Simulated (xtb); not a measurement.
# Li3H3S3 ((LiSH)3 ring): GFN0-xTB

Aim: the vertical singlet–triplet gap of Li3H3S3 ((LiSH)3 ring) at GFN0-xTB, from 2 runs. 

The calculation is run with xtb 6.7.1.

10 further runs of the same task are left out: 10 set aside as unsound or not needed.

### Step 1. The system as given

Li3H3S3: 9 atoms, total charge 0, spin state singlet. Geometry: a GFN2-xTB relaxation, a rough one for these elements and not checked as a minimum.

Bond lengths: Li1–S2 2.257 Å, S2–Li3 2.257 Å, Li3–S4 2.258 Å, S4–Li5 2.258 Å, Li1–S6 2.258 Å, Li5–S6 2.258 Å, S2–H7 1.316 Å, S4–H8 1.316 Å, S6–H9 1.316 Å. Some angles: Li1–S2–Li3 118.3°, S2–Li1–S6 121.7°, S2–Li3–S4 121.7°, Li3–S4–Li5 118.4°, S4–Li5–S6 121.6°, Li1–S6–Li5 118.3°, Li1–S2–H7 120.8°, Li3–S2–H7 120.9°, Li3–S4–H8 120.8°, Li5–S4–H8 120.7°.

### Step 2. Energy and gradient at GFN0-xTB

Contents of xcontrol:

```
$chrg 0
$spin 0
$end
```

Contents of start.xyz:

```xyz
9
start
Li    -0.32197000     2.02596000    -0.89235000
S     -1.50409000     1.43035000     0.93616000
Li    -1.15332000    -0.61891000     1.81541000
S      0.31980000    -2.06519000     0.90152000
Li     1.47562000    -1.40949000    -0.92365000
S      1.17449000     0.62925000    -1.84552000
H     -2.36477000     2.26190000     1.48366000
H      0.55655000    -3.23054000     1.46504000
H      1.81769000     0.97669000    -2.94028000
```

Started as:

```console
$ xtb --input xcontrol --grad --gfn0 -- start.xyz > xtb.out 2> xtb.err
```

Log, shortened:

```text
* xtb version 6.7.1
[...]
[WARNING] Please study the warnings concerning your input carefully
-1- prog_main_parseArguments: The use of '--gfn0' is discouraged, please use '--gfn 0' next time
########################################################################
[...]
          :  # basis functions                  48          :
[...]
          :  # electrons                        24          :
[...]
 Zeroth order Hamiltonian       ...        0 min,  0.001 sec ( 11.522%)
[...]
         ::                     SUMMARY                     ::
         :::::::::::::::::::::::::::::::::::::::::::::::::::::
         :: total energy             -12.826646397375 Eh    ::
         :: gradient norm              0.017701154359 Eh/a0 ::
         :: HOMO-LUMO gap              4.311221923092 eV    ::
         ::.................................................::
         :: H0 energy                -12.628024943666 Eh    ::
         :: repulsion energy           0.045541384913 Eh    ::
         :: electrostat energy        -0.241798015894 Eh    ::
         :: -> Gsolv                   0.000000000000 Eh    ::
         ::    -> Gsasa                0.000000000000 Eh    ::
         ::    -> Gshift               0.000000000000 Eh    ::
         :: dispersion energy         -0.002364822728 Eh    ::
         :: short-range corr.          0.000000000000 Eh    ::
         :: add. restraining           0.000000000000 Eh    ::
         :: total charge               0.000000000000 e     ::
         :::::::::::::::::::::::::::::::::::::::::::::::::::::
[...]
        12        2.0000           -0.4131192             -11.2415 (HOMO)
        13                         -0.2546847              -6.9303 (LUMO)
[...]
     #   Z          covCN         q      C6AA      α(0)
     1   3 Li       1.543     0.408    33.960    17.799
     2  16 S        2.442    -0.398   155.816    21.046
     3   3 Li       1.543     0.408    33.960    17.799
     4  16 S        2.442    -0.398   155.810    21.046
     5   3 Li       1.543     0.408    33.960    17.799
     6  16 S        2.442    -0.398   155.809    21.046
     7   1 H        0.924    -0.010     3.231     2.811
     8   1 H        0.924    -0.010     3.233     2.812
     9   1 H        0.924    -0.010     3.233     2.812
[...]
     #   Z sym  total        # sym  WBO       # sym  WBO       # sym  WBO
 ---------------------------------------------------------------------------
     1   3 Li   0.219
     2  16 S    1.161 --     7 H    0.964
     3   3 Li   0.219
     4  16 S    1.161 --     8 H    0.964
     5   3 Li   0.219
     6  16 S    1.161 --     9 H    0.964
     7   1 H    0.984 --     2 S    0.964
     8   1 H    0.984 --     4 S    0.964
     9   1 H    0.984 --     6 S    0.964
 ---------------------------------------------------------------------------
[...]
          | TOTAL ENERGY              -12.826646397375 Eh   |
          | GRADIENT NORM               0.017701154359 Eh/α |
          | HOMO-LUMO GAP               4.311221923092 eV   |
           -------------------------------------------------
[...]
```

Standard error:

```text
normal termination of xtb
```

Wall time 0.046 s (1 thread of Intel Xeon Platinum 8259CL at 2.50GHz (Skylake/Cascade Lake), shared host).

### Step 3. The triplet

Contents of in.coord:

```
$coord angs
    -0.3219700     2.0259600    -0.8923500  Li
    -1.5040900     1.4303500     0.9361600  S
    -1.1533200    -0.6189100     1.8154100  Li
     0.3198000    -2.0651900     0.9015200  S
     1.4756200    -1.4094900    -0.9236500  Li
     1.1744900     0.6292500    -1.8455200  S
    -2.3647700     2.2619000     1.4836600  H
     0.5565500    -3.2305400     1.4650400  H
     1.8176900     0.9766900    -2.9402800  H
$end
```

Started as:

```console
$ xtb in.coord --grad --gfn 0 -c 0 -u 2 | tee run.log
```

Log, shortened:

```text
* xtb version 6.7.1
[...]
          :  # basis functions                  48          :
[...]
          :  # electrons                        24          :
[...]
 Zeroth order Hamiltonian       ...        0 min,  0.001 sec ( 10.472%)
[...]
         ::                     SUMMARY                     ::
         :::::::::::::::::::::::::::::::::::::::::::::::::::::
         :: total energy             -12.669842298120 Eh    ::
         :: gradient norm              0.017226221270 Eh/a0 ::
         :: HOMO-LUMO gap              0.640337588623 eV    ::
         ::.................................................::
         :: H0 energy                -12.471220844411 Eh    ::
         :: repulsion energy           0.045541384913 Eh    ::
         :: electrostat energy        -0.241798015894 Eh    ::
         :: -> Gsolv                   0.000000000000 Eh    ::
         ::    -> Gsasa                0.000000000000 Eh    ::
         ::    -> Gshift               0.000000000000 Eh    ::
         :: dispersion energy         -0.002364822728 Eh    ::
         :: short-range corr.          0.000000000000 Eh    ::
         :: add. restraining           0.000000000000 Eh    ::
         :: total charge               0.000000000000 e     ::
         :::::::::::::::::::::::::::::::::::::::::::::::::::::
[...]
        13        1.0000           -0.2546847              -6.9303 (HOMO)
        14        0.0000           -0.2311527              -6.2900 (LUMO)
[...]
     #   Z          covCN         q      C6AA      α(0)
     1   3 Li       1.543     0.408    33.960    17.799
     2  16 S        2.442    -0.398   155.816    21.046
     3   3 Li       1.543     0.408    33.960    17.799
     4  16 S        2.442    -0.398   155.810    21.046
     5   3 Li       1.543     0.408    33.960    17.799
     6  16 S        2.442    -0.398   155.809    21.046
     7   1 H        0.924    -0.010     3.231     2.811
     8   1 H        0.924    -0.010     3.233     2.812
     9   1 H        0.924    -0.010     3.233     2.812
[...]
          | TOTAL ENERGY              -12.669842298120 Eh   |
          | GRADIENT NORM               0.017226221270 Eh/α |
          | HOMO-LUMO GAP               0.640337588623 eV   |
           -------------------------------------------------
[...]
```

Standard error:

```text
normal termination of xtb
```

Wall time 0.046 s (1 thread of Intel Xeon Platinum 8259CL at 2.50GHz (Skylake/Cascade Lake), shared host).

### Step 4. Outcome

Level: GFN0-xTB.

| quantity | value |
| --- | --- |
| singlet: total energy | -12.82665 Eh |
| singlet: dipole moment | 0.08 D |
| singlet: HOMO energy | -11.24 eV |
| singlet: LUMO energy | -6.93 eV |
| singlet: HOMO–LUMO gap | 4.31 eV |
| singlet: dispersion energy | -6.21 kJ/mol |
| singlet: largest force on an atom | 0.384 eV/Å |
| singlet: mean polarisability (D4 model) | 125.0 bohr³ |
| triplet: total energy | -12.66984 Eh |
| triplet: dipole moment | 0.14 D |
| triplet: HOMO energy (partly filled) | -6.93 eV |
| triplet: LUMO energy | -6.29 eV |
| triplet: dispersion energy | -6.21 kJ/mol |
| triplet: largest force on an atom | 0.349 eV/Å |
| triplet: mean polarisability (D4 model) | 125.0 bohr³ |
| vertical energy of the triplet above the singlet | 4.267 eV |

What this shows: The method runs without spin polarisation, so open shells lack the exchange term that lowers high spin: such gaps come out too high and can have the wrong sign. The largest force (singlet) is 0.38 eV/Å: the shape isn't a stationary point for this species at this level. At this shape the triplet lies 4.27 eV (412 kJ/mol) above the singlet.
